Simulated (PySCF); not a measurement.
# GeSiH6S (SMILES [SiH3][S][GeH3]): MP2/def2-SVP

Aim: the vertical ionisation energy of GeSiH6S at MP2/def2-SVP, from 2 runs. 

The results are computed with PySCF 2.14.0.

**1. Starting point**

GeSiH6S: 9 atoms, total charge 0, spin state singlet. SMILES: `[SiH3][S][GeH3]`. The coordinates come from a PBE0-D4/def2-TZVP relaxation.

Bond lengths: Si1–S2 2.131 Å, S2–Ge3 2.227 Å, Si1–H4 1.487 Å, Si1–H5 1.483 Å, Si1–H6 1.487 Å, Ge3–H7 1.533 Å, Ge3–H8 1.536 Å, Ge3–H9 1.536 Å. Some angles: Si1–S2–Ge3 98.2°, S2–Si1–H4 111.1°, S2–Si1–H5 106.5°, S2–Si1–H6 111.1°, S2–Ge3–H7 105.6°, S2–Ge3–H8 109.6°, S2–Ge3–H9 109.7°, H4–Si1–H5 109.9°, H4–Si1–H6 108.3°, H5–Si1–H6 109.9°.

**2. The energy at MP2/def2-SVP**

job.py

```python
from pyscf import gto, scf, mp

mol = gto.M(
    atom='''
Si  -0.690300   1.165700  -0.913000
S    1.295500   0.504400  -0.512700
Ge   0.800800  -1.155800   0.886500
H   -1.504200   0.078200  -1.516900
H   -0.573400   2.297200  -1.864400
H   -1.365000   1.618900   0.331700
H    2.145300  -1.774700   1.284200
H   -0.088700  -2.184900   0.172000
H    0.068500  -0.595400   2.115500
''',
    charge=0,
    verbose=4,
    basis='def2-svp',
    max_memory=1860,
)

hf = scf.RHF(mol)
hf.conv_tol = 1e-10
hf.kernel()
if not hf.converged:
    hf = hf.newton().run(hf.mo_coeff, hf.mo_occ)

pt = mp.MP2(hf, frozen=19).run()
e_tot = pt.e_tot
print('Final energy', e_tot)
```

Started as:

```console
$ OMP_NUM_THREADS=1 python job.py
```

The program printed:

```text
PySCF version 2.14.0

[INPUT] num. atoms = 9
[INPUT] num. electrons = 68
[INPUT] charge = 0
[INPUT] spin (= nelec alpha-beta = 2S) = 0
[INPUT] symmetry False subgroup None
[INPUT] Mole.unit = angstrom
[INPUT] Symbol           X                Y                Z      unit          X                Y                Z       unit  Magmom
[INPUT]  1 Si    -0.690300000000   1.165700000000  -0.913000000000 AA   -1.304477943787   2.202853743405  -1.725319951728 Bohr   0.0
[INPUT]  2 S      1.295500000000   0.504400000000  -0.512700000000 AA    2.448140194374   0.953177857231  -0.968862584065 Bohr   0.0
[INPUT]  3 Ge     0.800800000000  -1.155800000000   0.886500000000 AA    1.513292680552  -2.184145454772   1.675242209427 Bohr   0.0
[INPUT]  4 H     -1.504200000000   0.078200000000  -1.516900000000 AA   -2.842526036571   0.147776582941  -2.866525558353 Bohr   0.0
[INPUT]  5 H     -0.573400000000   2.297200000000  -1.864400000000 AA   -1.083568959826   4.341078853351  -3.523205386639 Bohr   0.0
[INPUT]  6 H     -1.365000000000   1.618900000000   0.331700000000 AA   -2.579476160031   3.059277623058   0.626822155518 Bohr   0.0
[INPUT]  7 H      2.145300000000  -1.774700000000   1.284200000000 AA    4.054029455029  -3.353696953266   2.426786289166 Bohr   0.0
[INPUT]  8 H     -0.088700000000  -2.184900000000   0.172000000000 AA   -0.167618707249  -4.128862609562   0.325032893425 Bohr   0.0
[INPUT]  9 H      0.068500000000  -0.595400000000   2.115500000000 AA    0.129446239533  -1.125142934566   3.997715616517 Bohr   0.0

nuclear repulsion = 335.43085560046
number of shells = 46
number of NR pGTOs = 188
number of NR cGTOs = 98
basis = def2-svp
ecp = {}

******** <class 'pyscf.scf.hf.RHF'> ********
method = RHF
initial guess = minao
damping factor = 0
level_shift factor = 0
DIIS = <class 'pyscf.scf.diis.CDIIS'>
diis_start_cycle = 1
diis_space = 8
diis_damp = 0
SCF conv_tol = 1e-10
SCF conv_tol_grad = None
SCF max_cycles = 50
direct_scf = True
direct_scf_tol = 1e-13
Set gradient conv threshold to 1e-05
Initial guess from minao.
init E= -2764.03799338496
  HOMO = -0.295076311049623  LUMO = 0.0606895201082067  gap/eV = 9.68088
cycle= 1 E= -2764.8294765928  delta_E= -0.791  |g|= 0.356  |ddm|= 2.69
  HOMO = -0.35672987110094  LUMO = 0.100014260233102  gap/eV = 12.42864
cycle= 2 E= -2764.87243475836  delta_E= -0.043  |g|= 0.165  |ddm|= 0.553
  HOMO = -0.373297384036845  LUMO = 0.11911323070084  gap/eV = 13.39918
cycle= 3 E= -2764.87860300558  delta_E= -0.00617  |g|= 0.0423  |ddm|= 0.187
  HOMO = -0.371371209914701  LUMO = 0.123616993038486  gap/eV = 13.46932
cycle= 4 E= -2764.87922549336  delta_E= -0.000622  |g|= 0.0101  |ddm|= 0.0633
  HOMO = -0.370814270221347  LUMO = 0.122989290117738  gap/eV = 13.43708
cycle= 5 E= -2764.87926922608  delta_E= -4.37e-05  |g|= 0.00214  |ddm|= 0.0171
  HOMO = -0.371374304927693  LUMO = 0.122676391679052  gap/eV = 13.44380
cycle= 6 E= -2764.87927236395  delta_E= -3.14e-06  |g|= 0.000652  |ddm|= 0.00495
  HOMO = -0.371323492275871  LUMO = 0.1227242511344  gap/eV = 13.44372
cycle= 7 E= -2764.87927273694  delta_E= -3.73e-07  |g|= 0.000168  |ddm|= 0.00183
  HOMO = -0.371382068082838  LUMO = 0.122710549018939  gap/eV = 13.44494
cycle= 8 E= -2764.87927276096  delta_E= -2.4e-08  |g|= 4.01e-05  |ddm|= 0.00049
  HOMO = -0.371378004495734  LUMO = 0.122712979783274  gap/eV = 13.44490
cycle= 9 E= -2764.87927276244  delta_E= -1.48e-09  |g|= 6.95e-06  |ddm|= 0.000135
  HOMO = -0.371378768974109  LUMO = 0.122712610847475  gap/eV = 13.44491
cycle= 10 E= -2764.87927276248  delta_E= -3.37e-11  |g|= 1.15e-06  |ddm|= 2.79e-05
  HOMO = -0.371378886665133  LUMO = 0.122712536326936  gap/eV = 13.44491
Extra cycle  E= -2764.87927276248  delta_E= -9.09e-12  |g|= 4.32e-07  |ddm|= 3.04e-06
converged SCF energy = -2764.87927276248

******** <class 'pyscf.mp.mp2.RMP2'> ********
nocc = 15, nmo = 79
frozen orbitals 19
E(RMP2) = -2765.34857005409  E_corr = -0.469297291604775
E(SCS-RMP2) = -2765.34371452091  E_corr = -0.464441758425915
E_corr(same-spin) = -0.113901913269017
E_corr(oppo-spin) = -0.355395378335758
Final energy -2765.348570054089
```

Run time: 2.9 s. Hardware: 1 thread of Arm Neoverse V1, shared host; peak memory 0.24 GiB.

**3. The doublet cation, same level**

calc.py

```python
from pyscf import gto, scf, mp

mol = gto.Mole()
mol.atom = '''
Si    -1.304478     2.202854    -1.725320
S      2.448140     0.953178    -0.968863
Ge     1.513293    -2.184145     1.675242
H     -2.842526     0.147777    -2.866526
H     -1.083569     4.341079    -3.523205
H     -2.579476     3.059278     0.626822
H      4.054029    -3.353697     2.426786
H     -0.167619    -4.128863     0.325033
H      0.129446    -1.125143     3.997716
'''
mol.basis = 'def2-svp'
mol.max_memory = 1860
mol.verbose = 3
mol.charge = 1
mol.unit = 'bohr'
mol.spin = 1
mol.build()

hf = scf.UHF(mol)
hf.conv_tol = 1e-10
hf.kernel()
if not hf.converged:
    hf = hf.newton().run(hf.mo_coeff, hf.mo_occ)

pt = mp.MP2(hf, frozen=19).run()
etot = pt.e_tot
print('E(%s) = %.9f' % ('MP2', etot))
```

Started as:

```console
$ OMP_NUM_THREADS=1 python calc.py
```

The program printed:

```text
converged SCF energy = -2764.56289563426  <S^2> = 0.76092654  2S+1 = 2.0108969
E(UMP2) = -2765.00386557795  E_corr = -0.440969943690557
E(SCS-UMP2) = -2765.00094831913  E_corr = -0.438052684879578
E(MP2) = -2765.003865578
```

Run time: 5.4 s. Hardware: 1 thread of Arm Neoverse V1, shared host; peak memory 0.26 GiB.

**4. What came out**

At MP2/def2-SVP, 19 core orbitals frozen:

| quantity | value |
| --- | --- |
| singlet GeSiH6S: total energy | -2765.34857 Eh |
| singlet GeSiH6S: dipole moment (Hartree–Fock density) | 1.47 D |
| singlet GeSiH6S: HOMO energy (Hartree–Fock orbitals) | -10.11 eV |
| singlet GeSiH6S: LUMO energy (Hartree–Fock orbitals) | 3.34 eV |
| singlet GeSiH6S: HOMO–LUMO gap (Hartree–Fock orbitals) | 13.44 eV |
| singlet GeSiH6S: correlation energy (19 core orbitals frozen) | -469.3 mEh |
| doublet cation: total energy | -2765.00387 Eh |
| doublet cation: HOMO energy (Hartree–Fock orbitals) (highest over α and β) | -17.75 eV |
| doublet cation: LUMO energy (Hartree–Fock orbitals) (lowest over α and β) | -7.19 eV |
| doublet cation: correlation energy (19 core orbitals frozen) | -441.0 mEh |
| doublet cation: ⟨S²⟩ of the reference determinant | 0.761 |
| vertical ionisation energy (to the doublet cation) | 9.380 eV |

In words: The vertical ionisation energy comes to 9.38 eV (216 kcal/mol). Mulliken charges (doublet cation) of the mean-field density run from -0.02 on H5 to +0.53 on Si1; they depend strongly on the basis.
